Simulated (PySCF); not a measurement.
**C5H7ClO: a tour of settings**

Which settings matter for C5H7ClO (`C=C(CCl)C(C)=O`)?

The runs use PySCF 2.14.0, with density-fitted response routines of our own; the level of theory stands in each step. All values are computed, except where a source is named. Atoms are numbered from 0 throughout.

### 1 The molecule as given

14 atoms, charge 0, multiplicity 1; geometry from: GFN2-xTB.

Bonds of the start (Å): C0–C1 1.33, C1–C2 1.50, C2–Cl3 1.77, C1–C4 1.49, C4–C5 1.51, C4–O6 1.21, C0–H7 1.08, C0–H8 1.07, C2–H9 1.09, C2–H10 1.09, C5–H11 1.09, C5–H12 1.09, C5–H13 1.09.

### 2 Shielding tensors: PBE0/pcseg-1 in methanol

The job: settings as JSON, then the geometry in Å.

```
{"job": {"kind": "nmr", "xc": "PBE0", "basis": "pcseg-1", "solvent": "methanol", "pop": true, "scf": {"conv": 1e-07}}, "charge": 0, "multiplicity": 1}
C     -0.400806     0.142675     1.452758
C     -0.499031    -0.002040     0.135646
C     -1.799109    -0.126086    -0.605564
Cl    -3.234746    -0.059877     0.434239
C      0.675356    -0.060985    -0.785235
C      2.045290     0.051001    -0.169334
O      0.518985    -0.194354    -1.978003
H     -1.280296     0.179731     2.073197
H      0.543587     0.229241     1.958513
H     -1.885742     0.682165    -1.334713
H     -1.827853    -1.076681    -1.142220
H      2.204921    -0.757747     0.539603
H      2.144691     0.998608     0.354233
H      2.794076    -0.006123    -0.955287
```

Level: GIAO PBE0/pcseg-1 NMR shielding, non-relativistic, IEF-PCM methanol.

Started as:

```
$ OMP_NUM_THREADS=1 python probes_run.py task.json out
```

The driver reads the jobs from task.json and runs them one after another.

What it wrote:

```text
final grid: 116600 points
cycle   1  E = -729.5116269158  dE =  9.183e-01  |g| = 7.143e-01  |ddm| = 3.891e+00
cycle   2  E = -729.2668404773  dE =  2.448e-01  |g| = 1.338e+00  |ddm| = 2.415e+00
cycle   3  E = -729.6137246007  dE = -3.469e-01  |g| = 1.198e-01  |ddm| = 1.745e+00
cycle   4  E = -729.6169884330  dE = -3.264e-03  |g| = 4.039e-02  |ddm| = 1.564e-01
cycle   5  E = -729.6173455917  dE = -3.572e-04  |g| = 1.198e-02  |ddm| = 4.750e-02
cycle   6  E = -729.6173802563  dE = -3.466e-05  |g| = 3.991e-03  |ddm| = 1.543e-02
cycle   7  E = -729.6173838500  dE = -3.594e-06  |g| = 9.783e-04  |ddm| = 4.430e-03
cycle   8  E = -729.6173840490  dE = -1.990e-07  |g| = 2.865e-04  |ddm| = 1.358e-03
cycle   9  E = -729.6173840664  dE = -1.745e-08  |g| = 7.580e-05  |ddm| = 5.053e-04
converged SCF energy = -729.6173840664

GIAO shielding tensors (ppm)
atom      isotropic    diamagn.    paramagn.     s11        s22        s33       span
  0 C       59.778     255.029    -195.251    -51.487     48.096    182.726    234.213
  1 C       44.642     265.918    -221.276    -49.651     38.485    145.092    194.743
  2 C      143.238     242.417     -99.179    112.465    140.656    176.593     64.128
  3 Cl     924.130    1146.585    -222.454    848.745    872.695   1050.952    202.206
  4 C      -10.782     247.632    -258.414    -90.018    -49.352    107.023    197.041
  5 C      167.637     252.359     -84.722    149.267    153.073    200.572     51.304
  6 O     -241.024     402.133    -643.157   -777.057   -307.833    361.819   1138.876
  7 H       24.930      30.427      -5.497     20.909     22.694     31.186     10.276
  8 H       24.890      32.070      -7.180     23.152     23.789     27.730      4.578
  9 H       27.347      28.139      -0.792     20.785     27.531     33.726     12.941
 10 H       27.351      28.131      -0.780     20.798     27.535     33.720     12.922
 11 H       28.877      29.975      -1.098     25.114     28.969     32.547      7.433
 12 H       28.873      29.984      -1.111     25.103     28.983     32.533      7.431
 13 H       29.693      28.459       1.234     26.137     28.247     34.695      8.558
```

Wall time 16 s (1 thread of Intel Xeon Platinum 8375C at 2.90GHz, shared host); peak memory 0.86 GiB.

No reference compound was run at this level, so shieldings alone are listed. Atoms listed in one row are averaged.

| atoms | environment | σ (ppm) |
| --- | --- | --- |
| C4 | ketone carbonyl carbon | -10.8 |
| C1 | α carbon of a C=C–C=O unit | 44.6 |
| C0 | β carbon of a C=C–C=O unit | 59.8 |
| C2 | allylic sp3 CH2 bonded to Cl | 143.2 |
| C5 | methyl carbon α to a carbonyl | 167.6 |
| H8 | hydrogen on a β carbon of a C=C–C=O unit | 24.89 |
| H7 | hydrogen on a β carbon of a C=C–C=O unit | 24.93 |
| H9, H10 | hydrogen on an allylic sp3 CH2 bonded to Cl | 27.35 |
| H11, H12, H13 | hydrogen on a methyl carbon α to a carbonyl | 29.15 |
| Cl3 | chlorine bonded to C | 924 |
| O6 | ketone oxygen | -241.0 |

Charges from the same density, by scheme (e):

| atoms | Mulliken | IAO | Hirshfeld | ESP fit |
| --- | --- | --- | --- | --- |
| C0 | 0.02 | -0.27 | -0.07 | -0.50 |
| C1 | -0.50 | -0.06 | -0.01 | 0.18 |
| C2 | -0.09 | -0.25 | -0.04 | -0.44 |
| Cl3 | -0.17 | -0.12 | -0.07 | -0.15 |
| C4 | 0.21 | 0.39 | 0.17 | 0.60 |
| C5 | -0.22 | -0.48 | -0.12 | -0.54 |
| O6 | -0.40 | -0.46 | -0.26 | -0.55 |

Mayer bond orders: C0–C1 1.93, C1–C2 1.01, C2–Cl3 0.99, C1–C4 0.94, C4–C5 1.07, C4–O6 1.96.

### 3 J couplings: KT2/cc-pVDZ

The job, as its differences from that of step 2:

```diff
@@ -1,2 +1,2 @@
-{"job": {"kind": "nmr", "xc": "PBE0", "basis": "pcseg-1", "solvent": "methanol", "pop": true, "scf": {"conv": 1e-07}}, "charge": 0, "multiplicity": 1}
+{"job": {"kind": "j", "xc": "KT2", "basis": "cc-pVDZ", "scf": {"aux": "def2-universal-jkfit", "damp": 0.1}}, "charge": 0, "multiplicity": 1}
 C     -0.400806     0.142675     1.452758
```

Method: KT2/cc-pVDZ indirect spin-spin coupling, non-relativistic, gas phase.

What it wrote:

```text
damping 0.10 in the first 6 cycles
final grid: 116600 points
cycle   1  E = -737.9282618622  dE =  8.687e-01  |g| = 9.011e-01  |ddm| = 7.358e+00
cycle   2  E = -737.2475864070  dE =  6.807e-01  |g| = 1.934e+00  |ddm| = 4.784e+00
cycle   3  E = -736.4322515096  dE =  8.153e-01  |g| = 2.772e+00  |ddm| = 7.095e+00
cycle   4  E = -726.9639077201  dE =  9.468e+00  |g| = 4.273e+00  |ddm| = 1.146e+01
cycle   5  E = -677.1798241126  dE =  4.978e+01  |g| = 1.228e+01  |ddm| = 4.141e+01
cycle   6  E = -613.2386067065  dE =  6.394e+01  |g| = 1.364e+01  |ddm| = 6.743e+01
cycle   7  E = -516.1986546458  dE =  9.704e+01  |g| = 1.731e+01  |ddm| = 8.493e+01
cycle   8  E = -641.1219238917  dE = -1.249e+02  |g| = 1.178e+01  |ddm| = 8.563e+01
cycle   9  E = -650.3027997415  dE = -9.181e+00  |g| = 1.252e+01  |ddm| = 6.728e+01
cycle  10  E = -735.6124915341  dE = -8.531e+01  |g| = 2.971e+00  |ddm| = 3.380e+01
cycle  11  E = -727.1601109313  dE =  8.452e+00  |g| = 4.404e+00  |ddm| = 1.256e+01
cycle  12  E = -736.3402551997  dE = -9.180e+00  |g| = 2.382e+00  |ddm| = 1.127e+01
cycle  13  E = -737.8022069575  dE = -1.462e+00  |g| = 1.030e+00  |ddm| = 3.111e+00
cycle  14  E = -737.9371649914  dE = -1.350e-01  |g| = 7.687e-01  |ddm| = 2.266e+00
cycle  15  E = -738.0378968380  dE = -1.007e-01  |g| = 4.691e-01  |ddm| = 1.590e+00
cycle  16  E = -738.0796541963  dE = -4.176e-02  |g| = 3.321e-01  |ddm| = 6.999e-01
cycle  17  E = -738.1012228089  dE = -2.157e-02  |g| = 1.071e-01  |ddm| = 5.559e-01
cycle  18  E = -738.1040803974  dE = -2.858e-03  |g| = 4.083e-02  |ddm| = 2.586e-01
cycle  19  E = -738.1044876711  dE = -4.073e-04  |g| = 1.377e-02  |ddm| = 9.410e-02
cycle  20  E = -738.1045393786  dE = -5.171e-05  |g| = 2.570e-03  |ddm| = 3.007e-02
cycle  21  E = -738.1045407903  dE = -1.412e-06  |g| = 1.319e-03  |ddm| = 6.918e-03
cycle  22  E = -738.1045412967  dE = -5.063e-07  |g| = 2.094e-04  |ddm| = 2.562e-03
cycle  23  E = -738.1045413088  dE = -1.210e-08  |g| = 4.868e-05  |ddm| = 4.285e-04
cycle  24  E = -738.1045413086  dE =  1.787e-10  |g| = 5.416e-05  |ddm| = 1.551e-04
cycle  25  E = -738.1045413093  dE = -6.514e-10  |g| = 2.874e-05  |ddm| = 1.086e-04
converged SCF energy = -738.1045413093

Indirect spin-spin couplings (Hz)
  i      j    bonds     total        FC       PSO       DSO        SD
  0 C    1 C    1     71.106    78.721    -7.846     0.231         -
  0 C    2 C    2     -1.551    -1.243    -0.302    -0.007         -
  0 C    4 C    2      0.303    -0.026     0.311     0.017         -
  0 C    5 C    3     -1.160    -1.132    -0.048     0.021         -
  0 C    6 O    3     -3.166    -1.839    -1.385     0.057         -
  0 C    7 H    1    156.866   156.261    -0.199     0.805         -
  0 C    8 H    1    153.359   152.738    -0.151     0.772         -
  0 C    9 H    3      5.039     5.233     0.142    -0.337         -
  0 C   10 H    3      5.038     5.232     0.141    -0.335         -
  0 C   11 H    4      0.807     0.822    -0.176     0.162         -
  0 C   12 H    4      0.814     0.828    -0.178     0.163         -
  0 C   13 H    4      1.043     1.161     0.214    -0.333         -
  1 C    2 C    1     49.994    51.123    -1.435     0.306         -
  1 C    4 C    1     54.558    56.153    -1.943     0.348         -
  1 C    5 C    2     13.705    13.834    -0.154     0.025         -
  1 C    6 O    2     -2.158    -1.502    -0.666     0.010         -
  1 C    7 H    2     -3.166    -1.447    -1.452    -0.267         -
  1 C    8 H    2      1.368     3.077    -1.382    -0.328         -
  1 C    9 H    2     -4.261    -4.301    -0.077     0.117         -
  1 C   10 H    2     -4.270    -4.310    -0.077     0.117         -
  1 C   11 H    3     -0.978    -0.948    -0.111     0.081         -
  1 C   12 H    3     -0.982    -0.952    -0.112     0.082         -
  1 C   13 H    3      2.993     3.145     0.212    -0.364         -
  2 C    4 C    2      2.678     2.628    -0.018     0.068         -
  2 C    5 C    3      1.119     1.129     0.043    -0.053         -
  2 C    6 O    3     -1.252    -1.184    -0.040    -0.028         -
  2 C    7 H    3      4.939     4.902    -0.033     0.070         -
  2 C    8 H    3      7.552     7.756     0.209    -0.412         -
  2 C    9 H    1    153.543   152.609    -0.164     1.098         -
  2 C   10 H    1    153.507   152.573    -0.164     1.098         -
  2 C   11 H    4     -0.238    -0.219     0.162    -0.182         -
  2 C   12 H    4     -0.237    -0.218     0.162    -0.182         -
  2 C   13 H    4      1.195     1.237     0.221    -0.263         -
  4 C    5 C    1     47.310    48.599    -1.555     0.266         -
  4 C    6 O    1     13.558    -2.324    15.988    -0.107         -
  4 C    7 H    3      7.961     8.075     0.226    -0.341         -
  4 C    8 H    3      3.720     3.729    -0.160     0.151         -
  4 C    9 H    3      0.914     0.963    -0.187     0.138         -
  4 C   10 H    3      0.908     0.957    -0.186     0.137         -
  4 C   11 H    2     -2.924    -2.850    -0.142     0.069         -
  4 C   12 H    2     -2.923    -2.848    -0.144     0.069         -
  4 C   13 H    2     -3.843    -3.507    -0.335    -0.001         -
  5 C    6 O    2     -1.204    -2.701     1.461     0.036         -
  5 C    7 H    4     -0.326    -0.254     0.219    -0.291         -
  5 C    8 H    4      0.521     0.348    -0.151     0.325         -
  5 C    9 H    4     -0.175    -0.126     0.171    -0.220         -
  5 C   10 H    4     -0.172    -0.123     0.171    -0.220         -
  5 C   11 H    1    128.996   127.359     0.886     0.751         -
  5 C   12 H    1    128.959   127.322     0.886     0.751         -
  5 C   13 H    1    135.038   133.614     0.704     0.720         -
  6 O    7 H    4      0.442     0.516    -0.290     0.215         -
  6 O    8 H    4      0.987     0.882    -0.096     0.202         -
  6 O    9 H    4      0.274     0.293     0.122    -0.140         -
  6 O   10 H    4      0.277     0.296     0.120    -0.139         -
  6 O   11 H    3     -2.452    -3.008     0.310     0.246         -
  6 O   12 H    3     -2.451    -3.009     0.311     0.247         -
  6 O   13 H    3     -0.574    -1.213     0.638     0.002         -
  7 H    8 H    2     -3.344    -2.758     2.413    -2.999         -
  7 H    9 H    4     -3.118    -2.701     0.783    -1.200         -
  7 H   10 H    4     -3.125    -2.710     0.780    -1.195         -
  7 H   11 H    5     -0.236     0.005     0.627    -0.868         -
  7 H   12 H    5     -0.236     0.005     0.626    -0.867         -
  7 H   13 H    5     -0.361     0.081     1.047    -1.489         -
  8 H    9 H    4     -3.163    -2.634     1.071    -1.600         -
  8 H   10 H    4     -3.179    -2.651     1.071    -1.599         -
  8 H   11 H    5      0.160    -0.505    -1.320     1.984         -
  8 H   12 H    5      0.160    -0.508    -1.328     1.996         -
  8 H   13 H    5     -0.339    -0.078     0.800    -1.061         -
  9 H   10 H    2    -15.297   -15.347     1.590    -1.540         -
  9 H   11 H    5     -0.289     0.026     0.842    -1.157         -
  9 H   13 H    5     -0.254    -0.022     0.677    -0.909         -
 10 H   12 H    5     -0.290     0.025     0.842    -1.157         -
 10 H   13 H    5     -0.255    -0.022     0.678    -0.910         -
 11 H   12 H    2    -15.659   -15.303     2.077    -2.432         -
 11 H   13 H    2    -12.559   -12.118     2.104    -2.545         -
 12 H   13 H    2    -12.546   -12.105     2.103    -2.544         -
```

Run time: 40 s. Hardware: 1 thread of Intel Xeon Platinum 8375C at 2.90GHz, shared host; peak memory 0.74 GiB.

The basis is not made for couplings: without tight functions at the nuclei these values are rough.

Couplings of 1 Hz or more over one to four bonds, nine at most for each number, with means over like pairs (isotopes 13C, 1H, 17O):

| pair | bonds | J (Hz) | Fermi contact (Hz) | dihedral (°) |
| --- | --- | --- | --- | --- |
| C0–H7 | 1 | 156.9 | 156.3 | – |
| C2–H9 | 1 | 153.5 | 152.6 | – |
| C0–H8 | 1 | 153.4 | 152.7 | – |
| C5–H11 | 1 | 131.0 | 129.4 | – |
| C0–C1 | 1 | 71.1 | 78.7 | – |
| C1–C4 | 1 | 54.6 | 56.2 | – |
| C1–C2 | 1 | 50.0 | 51.1 | – |
| C4–C5 | 1 | 47.3 | 48.6 | – |
| C4–O6 | 1 | 13.6 | -2.3 | – |
| H9–H10 | 2 | -15.3 | -15.3 | – |
| C1–C5 | 2 | 13.7 | 13.8 | – |
| H11–H12 | 2 | -13.6 | -13.2 | – |
| C1–H9 | 2 | -4.3 | -4.3 | – |
| H7–H8 | 2 | -3.3 | -2.8 | – |
| C4–H11 | 2 | -3.2 | -3.1 | – |
| C1–H7 | 2 | -3.2 | -1.4 | – |
| C2–C4 | 2 | 2.7 | 2.6 | – |
| C1–O6 | 2 | -2.2 | -1.5 | – |
| C4–H7 | 3 | 8.0 | 8.1 | 180 |
| C2–H8 | 3 | 7.6 | 7.8 | 180 |
| C0–H9 | 3 | 5.0 | 5.2 | 121 |
| C2–H7 | 3 | 4.9 | 4.9 | 0 |
| C4–H8 | 3 | 3.7 | 3.7 | 0 |
| C0–O6 | 3 | -3.2 | -1.8 | 180 |
| O6–H11 | 3 | -1.8 | -2.4 | – |
| C2–O6 | 3 | -1.3 | -1.2 | 0 |
| C0–C5 | 3 | -1.2 | -1.1 | 0 |
| H8–H9 | 4 | -3.2 | -2.6 | – |
| H7–H9 | 4 | -3.1 | -2.7 | – |

The spin-dipole term was not solved, so all couplings lack that part.

The response was solved for the nuclei of C, H alone, so couplings that need other nuclei can be missing.

Quadrupole couplings from the field gradients of the same density:

| atom | isotope | eQq/h (MHz) | η |
| --- | --- | --- | --- |
| Cl3 | 35Cl | -62.8 | 0.03 |
| O6 | 17O | 11.5 | 0.38 |

### 4 Shielding tensors: PBE0/pcSseg-1

The job, as its differences from that of step 3:

```diff
@@ -1,2 +1,2 @@
-{"job": {"kind": "j", "xc": "KT2", "basis": "cc-pVDZ", "scf": {"aux": "def2-universal-jkfit", "damp": 0.1}}, "charge": 0, "multiplicity": 1}
+{"job": {"kind": "nmr", "xc": "PBE0", "basis": "pcSseg-1", "pop": false}, "charge": 0, "multiplicity": 1}
 C     -0.400806     0.142675     1.452758
```

With the program's defaults for keys left out, this is: GIAO PBE0/pcSseg-1 NMR shielding, non-relativistic, gas phase.

What it wrote:

```text
coarse grid: 12480 points
cycle   1  E = -729.4523093934  dE =  9.351e-01  |g| = 7.859e-01  |ddm| = 3.455e+00
cycle   2  E = -729.0862453150  dE =  3.661e-01  |g| = 1.583e+00  |ddm| = 2.915e+00
cycle   3  E = -729.5723228076  dE = -4.861e-01  |g| = 1.671e-01  |ddm| = 2.289e+00
cycle   4  E = -729.5783076097  dE = -5.985e-03  |g| = 6.253e-02  |ddm| = 2.031e-01
cycle   5  E = -729.5790497913  dE = -7.422e-04  |g| = 2.663e-02  |ddm| = 7.877e-02
cycle   6  E = -729.5792284514  dE = -1.787e-04  |g| = 6.246e-03  |ddm| = 2.954e-02
cycle   7  E = -729.5792371862  dE = -8.735e-06  |g| = 1.597e-03  |ddm| = 6.380e-03
final grid: 116600 points
cycle   8  E = -729.6313779519  dE = -2.770e-05  |g| = 1.292e-02  |ddm| = 3.319e-02
cycle   9  E = -729.6312897073  dE =  8.824e-05  |g| = 2.501e-02  |ddm| = 3.411e-02
cycle  10  E = -729.6314105206  dE = -1.208e-04  |g| = 2.364e-03  |ddm| = 2.494e-02
cycle  11  E = -729.6314116425  dE = -1.122e-06  |g| = 3.660e-04  |ddm| = 2.330e-03
cycle  12  E = -729.6314116692  dE = -2.677e-08  |g| = 1.275e-04  |ddm| = 5.438e-04
cycle  13  E = -729.6314116725  dE = -3.236e-09  |g| = 5.393e-05  |ddm| = 1.737e-04
cycle  14  E = -729.6314116732  dE = -7.042e-10  |g| = 1.452e-05  |ddm| = 6.019e-05
converged SCF energy = -729.6314116732

GIAO shielding tensors (ppm)
atom      isotropic    diamagn.    paramagn.     s11        s22        s33       span
  0 C       53.000     254.158    -201.158    -60.992     48.427    171.564    232.556
  1 C       36.063     265.368    -229.305    -66.152     35.246    139.096    205.248
  2 C      135.443     242.077    -106.634    108.913    134.931    162.485     53.572
  3 Cl     906.579    1145.909    -239.329    825.376    834.887   1059.475    234.099
  4 C      -15.068     246.934    -262.002   -102.384    -40.271     97.450    199.835
  5 C      158.467     253.293     -94.825    141.639    143.919    189.844     48.205
  6 O     -329.973     400.406    -730.379   -942.172   -399.092    351.344   1293.517
  7 H       24.974      30.413      -5.439     21.295     22.542     31.086      9.791
  8 H       25.219      32.451      -7.231     23.395     24.298     27.966      4.571
  9 H       27.288      28.294      -1.006     20.686     27.321     33.856     13.170
 10 H       27.293      28.288      -0.995     20.700     27.327     33.852     13.152
 11 H       29.092      30.584      -1.492     25.431     29.278     32.567      7.136
 12 H       29.090      30.594      -1.505     25.421     29.294     32.554      7.133
 13 H       29.570      28.725       0.845     26.062     28.049     34.598      8.536
```

It took 18 s on 1 thread of Intel Xeon Platinum 8375C at 2.90GHz, shared host; peak memory 0.86 GiB.


(Continued in part 2 of 2.)
